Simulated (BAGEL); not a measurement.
**RI-MP2/def2-SVPD (density fitting with qzvpp-jkfit) run of CH3BrMg (MgMeBr)**

Aim: the energy change on altering one bond length of CH3BrMg (MgMeBr) at RI-MP2/def2-SVPD (density fitting with qzvpp-jkfit), from 2 runs. 

The calculation is run with BAGEL 1.2.2.

7 further runs of the same task are left out: 6 that didn't finish, 1 set aside as unsound or not needed. Runs told in other sessions of the task aren't counted.

## Step 1: The molecule

The species is CH3BrMg (6 atoms), meant as a singlet with charge 0. SMILES: `[CH3][Mg][Br]`. The shape comes from GFN2-xTB, which is rough for such elements, and wasn't checked as a minimum.

Bond lengths: Mg1–C2 2.083 Å, Mg1–Br6 2.378 Å, C2–H3 1.086 Å, C2–H4 1.086 Å, C2–H5 1.087 Å. Angles: C2–Mg1–Br6 178.2°, Mg1–C2–H3 111.3°, Mg1–C2–H4 111.1°, Mg1–C2–H5 111.1°, H3–C2–H4 107.7°, H3–C2–H5 107.7°, H4–C2–H5 107.7°.

## Step 2: A single-point energy at RI-MP2/def2-SVPD (density fitting with qzvpp-jkfit)

Contents of calc.json:

```json
{ "bagel": [

{
  "title": "molecule",
  "basis": "def2-svpd.json",
  "df_basis": "qzvpp-jkfit",
  "angstrom": true,
  "geometry": [
    { "atom": "Mg", "xyz": [      -0.016510,       0.024850,      -1.188380 ] },
    { "atom": "C", "xyz": [       0.002100,       0.001640,       0.894320 ] },
    { "atom": "H", "xyz": [      -0.439360,       0.905900,       1.303710 ] },
    { "atom": "H", "xyz": [       1.016730,      -0.072330,       1.275460 ] },
    { "atom": "H", "xyz": [      -0.559060,      -0.844710,       1.280740 ] },
    { "atom": "Br", "xyz": [      -0.003890,      -0.015350,      -3.565850 ] }
  ]
},

{ "title": "hf" },

{ "title": "mp2", "ncore": 11 }

]}
```

The basis set def2-SVPD is read from a file made from the Basis Set Exchange's data (not shown).

Started as:

```
BAGEL_NUM_THREADS=1 BAGEL calc.json > calc.out
```

Log:

```text
* using 1 threads per process

  ===============================================================
  ===============================================================

  *** Geometry ***

  { "atom" : "Mg", "xyz" : [     -0.031199,      0.046960,     -2.245713 ] },
  { "atom" : "C", "xyz" : [      0.003968,      0.003099,      1.690020 ] },
  { "atom" : "H", "xyz" : [     -0.830270,      1.711903,      2.463655 ] },
  { "atom" : "H", "xyz" : [      1.921341,     -0.136684,      2.410270 ] },
  { "atom" : "H", "xyz" : [     -1.056470,     -1.596271,      2.420248 ] },
  { "atom" : "Br", "xyz" : [     -0.007351,     -0.029007,     -6.738480 ] },

  Number of auxiliary basis functions:      507

  Since a DF basis is specified, we compute 2- and 3-index integrals:
    o Being stored without compression. Storage requirement is 0.046 GB

  Number of basis functions:      106
  Number of electrons      :       56

    * METHOD: MOLECULE                             0.24

  *** RHF ***

  === Nuclear Repulsion ===
   164.6801447744

      * DIIS with orbital gradients will be used.

  === RHF iteration (def2-svpd.json) ===
      0      -2811.17545808          0.01452436           0.11
      1      -2811.28045631          0.00737239           0.10
      2      -2811.30484547          0.00098455           0.10
      3      -2811.30572959          0.00020059           0.11
      4      -2811.30576424          0.00004780           0.18
      5      -2811.30576685          0.00001287           0.10
      6      -2811.30576705          0.00000418           0.10
      7      -2811.30576707          0.00000135           0.10
      8      -2811.30576707          0.00000034           0.10
      9      -2811.30576707          0.00000009           0.10
     10      -2811.30576707          0.00000003           0.10
     11      -2811.30576707          0.00000001           0.10
    * SCF iteration converged.

    * Permanent dipole moment:
           (    0.025079,    -0.055158,    -0.907633) a.u.

    * METHOD: HF                                   1.55

  *** RHF ***

  === Nuclear Repulsion ===
   164.6801447744

      * DIIS with orbital gradients will be used.

  === RHF iteration (def2-svpd.json) ===
      0      -2811.30576707          0.00000000           0.09
    * SCF iteration converged.

    * Permanent dipole moment:
           (    0.025079,    -0.055158,    -0.907633) a.u.

  === DF-MP2 calculation ===

    * freezing 11 orbitals
    * 3-index integral transformation done
    * assembly done

      MP2 correlation energy:   -0.4338593324      0.08

      MP2 total energy:       -2811.7396264045

    * METHOD: MP2                                  0.29

  ===============================================================
```

Wall time 2.4 s (1 thread of Arm Neoverse V2, shared host); peak memory 0.15 GiB.

## Step 3: The distorted shape, same level

Contents of calc.json:

```json
{ "bagel" : [

{
  "title" : "molecule",
  "basis" : "def2-svpd.json",
  "df_basis" : "qzvpp-jkfit",
  "angstrom" : true,
  "geometry" : [
    { "atom" : "Mg", "xyz" : [      -0.020296,       0.036910,      -0.475135 ] },
    { "atom" : "C", "xyz" : [      -0.001686,       0.013700,       1.607565 ] },
    { "atom" : "H", "xyz" : [      -0.443146,       0.917960,       2.016955 ] },
    { "atom" : "H", "xyz" : [       1.012944,      -0.060270,       1.988705 ] },
    { "atom" : "H", "xyz" : [      -0.562846,      -0.832650,       1.993985 ] },
    { "atom" : "Br", "xyz" : [      -0.003890,      -0.015350,      -3.565850 ] }
  ]
},

{ "title" : "hf" },

{ "title" : "mp2", "ncore" : 11 }

]}
```

The basis set def2-SVPD is read from a file made from the Basis Set Exchange's data (not shown).

Started as:

```
BAGEL_NUM_THREADS=1 BAGEL calc.json > calc.out
```

Log:

```text
* using 1 threads per process

  ===============================================================
  ===============================================================

  *** Geometry ***

  { "atom" : "Mg", "xyz" : [     -0.038354,      0.069750,     -0.897875 ] },
  { "atom" : "C", "xyz" : [     -0.003186,      0.025889,      3.037858 ] },
  { "atom" : "H", "xyz" : [     -0.837425,      1.734693,      3.811493 ] },
  { "atom" : "H", "xyz" : [      1.914187,     -0.113894,      3.758108 ] },
  { "atom" : "H", "xyz" : [     -1.063625,     -1.573480,      3.768086 ] },
  { "atom" : "Br", "xyz" : [     -0.007351,     -0.029007,     -6.738480 ] },

  Number of auxiliary basis functions:      507

  Since a DF basis is specified, we compute 2- and 3-index integrals:
    o Being stored without compression. Storage requirement is 0.046 GB

  Number of basis functions:      106
  Number of electrons      :       56

    * METHOD: MOLECULE                             0.23

  *** RHF ***

  === Nuclear Repulsion ===
   138.2879983708

      * DIIS with orbital gradients will be used.

  === RHF iteration (def2-svpd.json) ===
      0      -2811.12066698          0.01424411           0.10
      1      -2811.23395599          0.00741749           0.10
      2      -2811.26221872          0.00104280           0.10
      3      -2811.26318107          0.00024461           0.09
      4      -2811.26323252          0.00005945           0.11
      5      -2811.26323634          0.00002181           0.10
      6      -2811.26323684          0.00000814           0.09
      7      -2811.26323695          0.00000290           0.09
      8      -2811.26323697          0.00000085           0.09
      9      -2811.26323697          0.00000019           0.09
     10      -2811.26323697          0.00000007           0.10
     11      -2811.26323697          0.00000002           0.10
     12      -2811.26323697          0.00000001           0.09
    * SCF iteration converged.

    * Permanent dipole moment:
           (    0.030911,    -0.076144,    -2.382736) a.u.

    * METHOD: HF                                   1.51

  *** RHF ***

  === Nuclear Repulsion ===
   138.2879983708

      * DIIS with orbital gradients will be used.

  === RHF iteration (def2-svpd.json) ===
      0      -2811.26323697          0.00000000           0.09
    * SCF iteration converged.

    * Permanent dipole moment:
           (    0.030911,    -0.076144,    -2.382736) a.u.

  === DF-MP2 calculation ===

    * freezing 11 orbitals
    * 3-index integral transformation done
    * assembly done

      MP2 correlation energy:   -0.4345366196      0.07

      MP2 total energy:       -2811.6977735893

    * METHOD: MP2                                  0.28

  ===============================================================
```

Wall time 2.3 s (1 thread of Arm Neoverse V2, shared host); peak memory 0.15 GiB.

## Step 4: Summary of results

Level: RI-MP2/def2-SVPD (density fitting with qzvpp-jkfit), 11 core orbitals frozen.

```
                                                           quantity           value
                                          first shape: total energy  -2811.73963 Eh
          first shape: correlation energy (11 core orbitals frozen)      -433.9 mEh
                                      distorted shape: total energy  -2811.69777 Eh
      distorted shape: correlation energy (11 core orbitals frozen)      -434.5 mEh
energy change with the Mg1–Br6 bond stretched from 2.378 to 3.091 Å        1.139 eV
```

With the Mg1–Br6 bond stretched from 2.378 to 3.091 Å the energy rises by 1.14 eV (26 kcal/mol). The first shape isn't relaxed at this level, so the change isn't measured from a minimum.
